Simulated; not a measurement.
# CuAs3: structure types compared, part 2 of 3

Aim: relax 2 candidate structures of CuAs3 by the same steps and rank them by energy.

DFT PBE, scalar-relativistic, plane waves, PAW. Earlier steps stand in the parts before.

### 5 Candidate B: Ni3Sn (D0_19) type (P6_3/mmc, No. 194)

It takes space group P6_3/mmc (No. 194, hexagonal). Conventional cell: a = 6.031 Å, b = 6.031 Å, c = 4.841 Å, α = 90.00°, β = 90.00°, γ = 120.00°. Around Cu (site symmetry -6m2) lie 12 As at 2.98 to 3.02 Å. Around As (site symmetry mm2) lie 4 Cu at 2.98 to 3.02 Å and 8 As at 2.98 to 3.02 Å.

```cif
data_structure
_symmetry_space_group_name_H-M 'P6_3/mmc'
_symmetry_Int_Tables_number 194
_cell_length_a 6.0314
_cell_length_b 6.0314
_cell_length_c 4.8411
_cell_angle_alpha 90.000
_cell_angle_beta 90.000
_cell_angle_gamma 120.000
_cell_volume 152.51
loop_
_atom_site_label
_atom_site_type_symbol
_atom_site_symmetry_multiplicity
_atom_site_Wyckoff_symbol
_atom_site_fract_x
_atom_site_fract_y
_atom_site_fract_z
_atom_site_occupancy
Cu1 Cu 2 c 0.33333 0.66667 0.25000 1
As1 As 6 h 0.83300 0.66600 0.25000 1
```

### 6 Probe: one point at the start (candidate B)

input.yaml

```yaml
crystal:
  lattice:
    - [6.0313716921, 0.0, 0.0]
    - [-3.015685846, 5.223321105, 0.0]
    - [0.0, 0.0, 4.8411063772]
  atoms:
    - { symbol: Cu, position: [0.3333333333, 0.6666666667, 0.25] }
    - { symbol: Cu, position: [0.6666666667, 0.3333333333, 0.75] }
    - { symbol: As, position: [0.833, 0.666, 0.25] }
    - { symbol: As, position: [0.167, 0.833, 0.75] }
    - { symbol: As, position: [0.334, 0.167, 0.25] }
    - { symbol: As, position: [0.167, 0.334, 0.75] }
    - { symbol: As, position: [0.833, 0.167, 0.25] }
    - { symbol: As, position: [0.666, 0.833, 0.75] }
basis:
  ecutwfc: 420
kpoints:
  mp_grid: { grid: [6, 6, 4] }
hamiltonian:
  xc: pbe
scf:
  occupations: { method: gaussian, width: 0.1 }
  lower_state_search: "off"
output:
  forces: true
  stress: true
  eigenvalues: true
```

Started as:

```
> dft run input.yaml --threads 1 --pin off --max-ram 2560MiB --backend cpu --events-out ev --progress --plain --runs-dir out
```

The log of the run (excerpt; [...] marks lines left out):

```text
Warning: RAYON_NUM_THREADS=1 ignored (pool sized by the plan → 1); use --threads N
[...]
Pseudopotentials: kind: paw
Pseudopotential: Cu, paw, valence charge 19, recommended cutoff 420 eV (normal), Cu.paw
Pseudopotential: As, paw, valence charge 15, recommended cutoff 420 eV (normal), As.paw
Functional definition: PBE
[...]
Crystal: 8 atoms, lattice volume = 152.513 Å³
[...]
  atom   5  As     0.38070782     0.21980176     0.00000000
  atom   6  As     0.00000000     0.43960352     0.00000000
  atom   7  As    -0.38070782     0.21980176     0.00000000
  atom   8  As    -0.38070782    -0.21980176     0.00000000
[...]
--- Stress (GPa, compression-positive) ---
       -5.747523      -0.000000       0.000000
        0.000000      -5.747523       0.000000
        0.000000       0.000000      -3.323052
  P = ⅓ Tr σ = -4.9394 GPa (-49.394 kbar)
--- Band table (eV; the first three rows and the last of 21) ---
[...]
```

Wall time 21 s (1 thread of Intel Xeon Platinum 8259CL at 2.50GHz (Skylake/Cascade Lake), shared host); peak memory 0.6 GiB.

The probe gives pressure -4.9 GPa, largest force 0.44 eV/Å, gap on this mesh none (metal). Stress or forces are large, so a loose relaxation on a coarse mesh comes first.

### 7 Coarse relaxation (candidate B)

input.yaml, as its differences from that of step 6:

```diff
@@ -17,3 +17,3 @@
 kpoints:
-  mp_grid: { grid: [6, 6, 4] }
+  mp_grid: { grid: [3, 3, 4] }
 hamiltonian:
@@ -27 +27,6 @@
   eigenvalues: true
+relax:
+  adjacent_minimum: "off"
+  f_tol: 0.04
+  max_steps: 70
+  cell: { stress_tol: 0.4 }
```

Started as:

```
> dft run input.yaml --threads 1 --pin off --max-ram 2560MiB --backend cpu --events-out ev --progress --plain --runs-dir out
```

The log of the run:

```text
Warning: RAYON_NUM_THREADS=1 ignored (pool sized by the plan → 1); use --threads N
[... 9 set-up lines as earlier in the session ...]
Crystal: 8 atoms, lattice volume = 152.513 Å³
Basis set: ecut = 420 eV, 2963 PW (Γ), exchange–correlation on 90×90×72 points (8 copies of the dense FFT grid, shifted against one another)
Bands: 77, of which v1, the nominal top of the filled ones, is band 64 counted from 1 (63 counted from 0)
Symmetry: 24 space group operations
Space group: P63/mmc (ITA 194), of the structure as read, at distance tolerance 5.3e-5 Å
k-points: 9 of 36
[... 8 set-up lines as earlier in the session ...]
SCF iter   1: F=—  HF=-42383.095722 eV  |F-HF|=—  |Δ(HF+E_count)|=         —  Δρ=3.25e-3  dr2=1.76e-2  ethr=1.77e-3  ⟨swp⟩=5.4  Hψ=2212  notcnv=0  defer=3
preconditioner: auto → Kerker (q_TF=auto, 2.650 Å⁻¹)  [metal: Δε(μ)=0.083 eV  Ē_g=7.709 eV  σ=0.100 eV  W_gap=0.43  n_scr=46 (ndim 8)  ℏωp=21.7 eV  f_vac=0.000  D(μ)=8.40/eV (n_scr^D=70)]
SCF iter   2: F=—  HF=-42383.094795 eV  |F-HF|=—  |Δ(HF+E_count)|=   9.27e-4  Δρ=1.52e-3  dr2=5.64e-3  ethr=1.37e-5  ⟨swp⟩=2.0  Hψ=949  notcnv=0  defer=5
SCF iter   3: F=—  HF=-42383.094201 eV  |F-HF|=—  |Δ(HF+E_count)|=   5.94e-4  Δρ=1.02e-3  dr2=1.96e-3  ethr=4.41e-6  ⟨swp⟩=2.0  Hψ=839  notcnv=0  defer=5
SCF iter   4: F=—  HF=-42383.093851 eV  |F-HF|=—  |Δ(HF+E_count)|=   3.50e-4  Δρ=2.28e-4  dr2=1.17e-4  ethr=1.53e-6  ⟨swp⟩=2.0  Hψ=821  notcnv=0  defer=5
SCF iter   5: F=—  HF=-42383.093846 eV  |F-HF|=—  |Δ(HF+E_count)|=   4.88e-6  Δρ=6.57e-5  dr2=9.21e-6  ethr=9.17e-8  ⟨swp⟩=2.2  Hψ=969  notcnv=0  defer=5
SCF iter   6: F=—  HF=-42383.093872 eV  |F-HF|=—  |Δ(HF+E_count)|=   2.59e-5  Δρ=3.02e-5  dr2=1.71e-6  ethr=7.20e-9  ⟨swp⟩=2.0  Hψ=1147  notcnv=0  defer=5
SCF iter   7: F=—  HF=-42383.093872 eV  |F-HF|=—  |Δ(HF+E_count)|=   1.24e-7  Δρ=2.13e-5  dr2=8.02e-7  ethr=1.33e-9  ⟨swp⟩=2.0  Hψ=1152  notcnv=0  defer=5
SCF iter   8: F=-42383.093872 eV  HF=-42383.093872 eV  |F-HF|=5.32e-8  |Δ(HF+E_count)|=   3.22e-8  Δρ=4.75e-6  dr2=4.29e-8  ethr=7.81e-11  ⟨swp⟩=7.2  Hψ=3035  notcnv=0
SCF 1 converged in 8 iterations: F = -42383.093872 eV  dr2 = 4.29e-8
relax step   1: F+E_penalty+E_count = -42383.09387206 eV  Δ(F+E_penalty+E_count) = +0.000e0 eV  max|allowed force component| = 5.551e-1 eV/Å  Δτ_max = 0.0000 Å  P = -4.389 GPa  Ω = 152.513 Å³  (8 SCF iters, dr2 threshold 1.00e-7 eV, accepted)
[... from here on, the SCF cycles and remarks between the steps are left out ...]
relax step   2: F+E_penalty+E_count = -42383.60631732 eV  Δ(F+E_penalty+E_count) = -5.124e-1 eV  max|allowed force component| = 4.034e-1 eV/Å  Δτ_max = 0.1049 Å  P = +2.868 GPa  Ω = 138.705 Å³  energy of the carried Pulay correction = +3.498e-3 eV  (7 SCF iters, dr2 threshold 8.00e-7 eV, accepted)
relax step   3: F+E_penalty+E_count = -42383.80354354 eV  Δ(F+E_penalty+E_count) = -1.972e-1 eV  max|allowed force component| = 8.583e-1 eV/Å  Δτ_max = 0.1811 Å  P = +9.956 GPa  Ω = 137.602 Å³  energy of the carried Pulay correction = +3.792e-3 eV  (8 SCF iters, dr2 threshold 8.00e-7 eV, accepted)
relax step   4: F+E_penalty+E_count = -42384.25035572 eV  Δ(F+E_penalty+E_count) = -4.468e-1 eV  max|allowed force component| = 1.814e-1 eV/Å  Δτ_max = 0.0278 Å  P = +1.085 GPa  Ω = 147.638 Å³  energy of the carried Pulay correction = +1.198e-3 eV  (8 SCF iters, dr2 threshold 8.00e-7 eV, accepted)
relax step   5: F+E_penalty+E_count = -42384.47335651 eV  Δ(F+E_penalty+E_count) = -2.230e-1 eV  max|allowed force component| = 9.665e-2 eV/Å  Δτ_max = 0.0883 Å  P = +0.431 GPa  Ω = 156.563 Å³  energy of the carried Pulay correction = -9.666e-4 eV  (7 SCF iters, dr2 threshold 8.00e-7 eV, accepted)
relax step   6: F+E_penalty+E_count = -42384.52975411 eV  Δ(F+E_penalty+E_count) = -5.640e-2 eV  max|allowed force component| = 2.943e-2 eV/Å  Δτ_max = 0.0201 Å  P = +0.124 GPa  Ω = 159.176 Å³  energy of the carried Pulay correction = -1.577e-3 eV  (8 SCF iters, dr2 threshold 8.00e-7 eV, accepted)
relax step   7: F+E_penalty+E_count = -42384.65660224 eV  Δ(F+E_penalty+E_count) = -1.268e-1 eV  max|allowed force component| = 1.138e-1 eV/Å  Δτ_max = 0.0405 Å  P = +0.556 GPa  Ω = 162.796 Å³  energy of the carried Pulay correction = -2.406e-3 eV  (7 SCF iters, dr2 threshold 8.00e-7 eV, accepted)
relax step   8: F+E_penalty+E_count = -42384.71179343 eV  Δ(F+E_penalty+E_count) = -5.519e-2 eV  max|allowed force component| = 4.053e-1 eV/Å  Δτ_max = 0.0737 Å  P = +2.228 GPa  Ω = 168.215 Å³  energy of the carried Pulay correction = -3.612e-3 eV  (6 SCF iters, dr2 threshold 8.00e-7 eV, accepted)
relax step   9: F+E_penalty+E_count = -42384.76066996 eV  Δ(F+E_penalty+E_count) = -4.888e-2 eV  max|allowed force component| = 8.181e-2 eV/Å  Δτ_max = 0.0375 Å  P = +0.003 GPa  Ω = 167.883 Å³  energy of the carried Pulay correction = -3.539e-3 eV  (7 SCF iters, dr2 threshold 8.00e-7 eV, accepted)
relax step  10: F+E_penalty+E_count = -42384.76933073 eV  Δ(F+E_penalty+E_count) = -8.661e-3 eV  max|allowed force component| = 4.031e-2 eV/Å  Δτ_max = 0.0111 Å  P = -0.008 GPa  Ω = 169.174 Å³  energy of the carried Pulay correction = -3.821e-3 eV  (5 SCF iters, dr2 threshold 5.42e-7 eV, accepted)
relax step  11: F+E_penalty+E_count = -42384.76972718 eV  Δ(F+E_penalty+E_count) = -3.964e-4 eV  max|allowed force component| = 9.581e-4 eV/Å  Δτ_max = 0.0098 Å  P = -0.174 GPa  Ω = 170.654 Å³  energy of the carried Pulay correction = -4.141e-3 eV  (7 SCF iters, dr2 threshold 1.02e-7 eV, accepted)
relax step  12: F+E_penalty+E_count = -42384.93833326 eV  Δ(F+E_penalty+E_count) = -1.686e-1 eV  max|allowed force component| = 1.293e-2 eV/Å  Δτ_max = 0.0000 Å  P = +1.508 GPa  Ω = 170.654 Å³  stress off target by 2.21e0 GPa  SCF on the basis re-selected at this cell (its energy is not comparable with the rows above)  (8 SCF iters)
relax step  13: F+E_penalty+E_count = -42385.02511311 eV  Δ(F+E_penalty+E_count) = -8.678e-2 eV  max|allowed force component| = 7.824e-3 eV/Å  Δτ_max = 0.0330 Å  P = +0.968 GPa  Ω = 178.068 Å³  energy of the carried Pulay correction = -1.935e-3 eV  (6 SCF iters, dr2 threshold 8.00e-7 eV, accepted)
relax step  14: F+E_penalty+E_count = -42385.07018905 eV  Δ(F+E_penalty+E_count) = -4.508e-2 eV  max|allowed force component| = 4.844e-2 eV/Å  Δτ_max = 0.0464 Å  P = +0.171 GPa  Ω = 190.330 Å³  energy of the carried Pulay correction = -7.341e-3 eV  (7 SCF iters, dr2 threshold 8.00e-7 eV, accepted)
relax step  15: F+E_penalty+E_count = -42385.07199564 eV  Δ(F+E_penalty+E_count) = -1.807e-3 eV  max|allowed force component| = 3.297e-2 eV/Å  Δτ_max = 0.0028 Å  P = -0.052 GPa  Ω = 191.814 Å³  energy of the carried Pulay correction = -8.042e-3 eV  (5 SCF iters, dr2 threshold 1.47e-7 eV, accepted)
relax step  16: F+E_penalty+E_count = -42385.07917957 eV  Δ(F+E_penalty+E_count) = -7.184e-3 eV  max|allowed force component| = 3.487e-2 eV/Å  Δτ_max = 0.0000 Å  P = -0.042 GPa  Ω = 191.814 Å³  stress off target by 5.31e-2 GPa  SCF on the basis re-selected at this cell (its energy is not comparable with the rows above)  (7 SCF iters)
basis re-selected at this cell: Δ(F+E_penalty+E_count) = -7.184e-3 eV, ΔP = +0.010 GPa vs the last step (what re-selecting the basis moved, of the pressure what is left beyond the Pulay correction that the steps carried, after the strain that the cell walked since its last selection, with what the two solves' SCF thresholds leave and, on support functions, any second-order correction that the steps lacked; it is no measure of the basis error at this ecutwfc). The dense FFT grid was sized anew with the basis: this SCF ran on 54×54×27 points, the steps before it on 48×48×27, so part of this shift can come from that change (see relax.cell in the input reference). This SCF's stress stands 5.31e-2 GPa from its target on what of the cell is left free (relax.cell.stress_tol is 4.00e-1 GPa) and its largest allowed force component is 3.49e-2 eV/Å (relax.f_tol is 4.00e-2 eV/Å): within both
SCF converged after 7 iterations
Free energy (F): -42385.079180 eV
Harris-Foulkes:  -42385.079180 eV  (|F-HF|=6.96e-9)
Internal energy: -42385.067295 eV  (E = F + TS)
E sigma→0 (E₀):  -42385.073237 eV
Entropy (-TS):   -0.011884 eV (-1.486 meV/atom)
Fermi energy:    7.993226 eV
--- Per-component energies (eV) ---
  E_band       = -2668.416882
  E_kinetic    = 1209.238735
  E_local      = -26254.780333  (includes V_loc(G=0)·N_el)
  E_nonlocal   = -3244.391916
  E_hartree    = 12914.159808
  E_xc         = -651.047049
  E_vxc        = -701.611375  (∫ρ·V_xc dr)
  E_paw        = -14332.965892  (= ΣΔE_a)
  E_vpaw       = 494.812691  (= ΣTr[D̂ρ^β])
  E_aug_tail   = 0.000603  (compensation charges beyond the density's cutoff)
  E_ewald      = -12025.281250
  E_smearing   = -0.011884  (= −TS)
  E_closure    = -0.000000  (closes the sum)
  Σ components = -42385.079180   (vs F -42385.079180, Δ=0.00e0)
--- Forces (eV/Å), atoms counted from 1 ---
  atom   1  Cu     0.00000000     0.00000000    -0.00000000
  atom   2  Cu    -0.00000000    -0.00000000     0.00000000
  atom   3  As    -0.00000000    -0.03486752    -0.00000000
  atom   4  As     0.03019616    -0.01743376     0.00000000
  atom   5  As     0.03019616     0.01743376    -0.00000000
  atom   6  As     0.00000000     0.03486752     0.00000000
  atom   7  As    -0.03019616     0.01743376     0.00000000
  atom   8  As    -0.03019616    -0.01743376     0.00000000
  max |Σ_I F_I| component: 6.94e-18 eV/Å
--- Stress (GPa, compression-positive) ---
       -0.037125      -0.000000       0.000000
       -0.000000      -0.037125       0.000000
        0.000000       0.000000      -0.053062
  P = ⅓ Tr σ = -0.0424 GPa (-0.424 kbar)
--- Band table (eV; the first three rows and the last of 9) ---
  k-point 0: bands = ["-105.1922", "-105.1922", "-62.7479", "-62.7479", "-62.4727", "-62.4727", "-62.4726", "-62.4726", "-27.7708", "-27.7687", "-27.7530", "-27.7530", "-27.7509", "-27.7509", "-27.7261", "-27.7235", "-27.6981", "-27.6981", "-27.6957", "-27.6957", "-27.6934", "-27.6934", "-27.6923", "-27.6923", "-27.6899", "-27.6883", "-27.6766", "-27.6766", "-27.6719", "-27.6719", "-27.6691", "-27.6644", "-27.6642", "-27.6642", "-27.6636", "-27.6636", "-27.6631", "-27.6610", "-5.9379", "-5.1329", "-1.8117", "-1.8117", "-1.6383", "-1.6383", "2.4138", "3.9678", "3.9678", "3.9992", "3.9992", "4.1656", "4.3311", "4.3311", "4.7657", "4.7657", "4.9966", "5.3786", "6.0208", "6.0208", "6.0761", "6.2875", "6.2875", "6.3901", "8.2374", "9.4709", "9.4709", "10.0516", "10.0516", "10.1447", "10.3115", "10.3115", "10.7990", "11.2547", "11.2547", "12.4765", "12.9197", "14.2658", "14.2658"]
[... 3 lines left out ...]
--- Relaxed structure (14 steps of the walk, 14 accepted, 2 SCFs on fresh bases) ---
  F+E_penalty+E_count = -42385.07917957 eV   max|allowed force component| = 3.487e-2 eV/Å   (the final SCF, on the basis selected at the relaxed cell)
  cell:  # Å, volume = 191.8142 Å³
    - [7.504121976086123, -3.5916476710353286e-11, 0.0]
    - [-3.7520609880119564, 6.498760264405622, 0.0]
    - [0.0, 0.0, 3.9332386704725537]
  atoms:
    - { symbol: Cu, position: [0.33333333333333326, 0.6666666666666666, 0.25] }
    - { symbol: Cu, position: [0.6666666666666666, 0.3333333333333333, 0.75] }
    - { symbol: As, position: [0.7806965120671888, 0.5613930241343773, 0.25] }
    - { symbol: As, position: [0.21930348793281135, 0.7806965120671887, 0.75] }
    - { symbol: As, position: [0.4386069758656225, 0.21930348793281124, 0.25] }
    - { symbol: As, position: [0.21930348793281135, 0.4386069758656227, 0.75] }
    - { symbol: As, position: [0.7806965120671888, 0.21930348793281126, 0.25] }
    - { symbol: As, position: [0.5613930241343775, 0.7806965120671886, 0.75] }
```

Run time: 3.8 min. Hardware: 1 thread of Intel Xeon Platinum 8259CL at 2.50GHz (Skylake/Cascade Lake), shared host; peak memory 0.57 GiB.

Relaxation path:

| step | energy from step 1 (eV/cell) | largest force component (eV/Å) | pressure (GPa) | volume (Å³) |
| --- | --- | --- | --- | --- |
| 1 | 0.0000 | 0.5551 | -4.39 | 152.51 |
| 2 | -0.5124 | 0.4034 | 2.87 | 138.71 |
| 3 | -0.7097 | 0.8583 | 9.96 | 137.60 |
| 4 | -1.1565 | 0.1814 | 1.08 | 147.64 |
| 5 | -1.3795 | 0.0966 | 0.43 | 156.56 |
| 6 | -1.4359 | 0.0294 | 0.12 | 159.18 |
| 7 | -1.5627 | 0.1138 | 0.56 | 162.80 |
| 8 | -1.6179 | 0.4053 | 2.23 | 168.21 |
| 9 | -1.6668 | 0.0818 | 0.00 | 167.88 |
| 10 | -1.6755 | 0.0403 | -0.01 | 169.17 |
| 11 | -1.6759 | 0.0010 | -0.17 | 170.65 |
| 12 | -1.8445 | 0.0129 | 1.51 | 170.65 |
| 13 | -1.9312 | 0.0078 | 0.97 | 178.07 |
| 14 | -1.9763 | 0.0484 | 0.17 | 190.33 |
| 15 | -1.9781 | 0.0330 | -0.05 | 191.81 |
| 16 | -1.9853 | 0.0349 | -0.04 | 191.81 |

Step 1 is the start. Steps 12, 16 each repeat the geometry before them on a plane-wave basis chosen anew, so the energy can jump there without any move.

|  | before | after | change |
| --- | --- | --- | --- |
| a (Å) | 6.031 | 7.504 | +24.4 % |
| b (Å) | 6.031 | 7.504 | +24.4 % |
| c (Å) | 4.841 | 3.933 | -18.8 % |
| volume (Å³/atom) | 19.06 | 23.98 | +25.8 % |
| shortest distance (Å) | 2.980 | 2.463 | -17.4 % |
| space group (0.01 Å) | P6_3/mmc | P6_3/mmc | same |

The end holds layers, chains or molecules that no bond joins, and this functional has no dispersion term, so the space between them comes out too large.

The run keeps the 24 symmetry operations of the start, so it could not have lowered the symmetry.

(Part 2 of 3 ends here.)
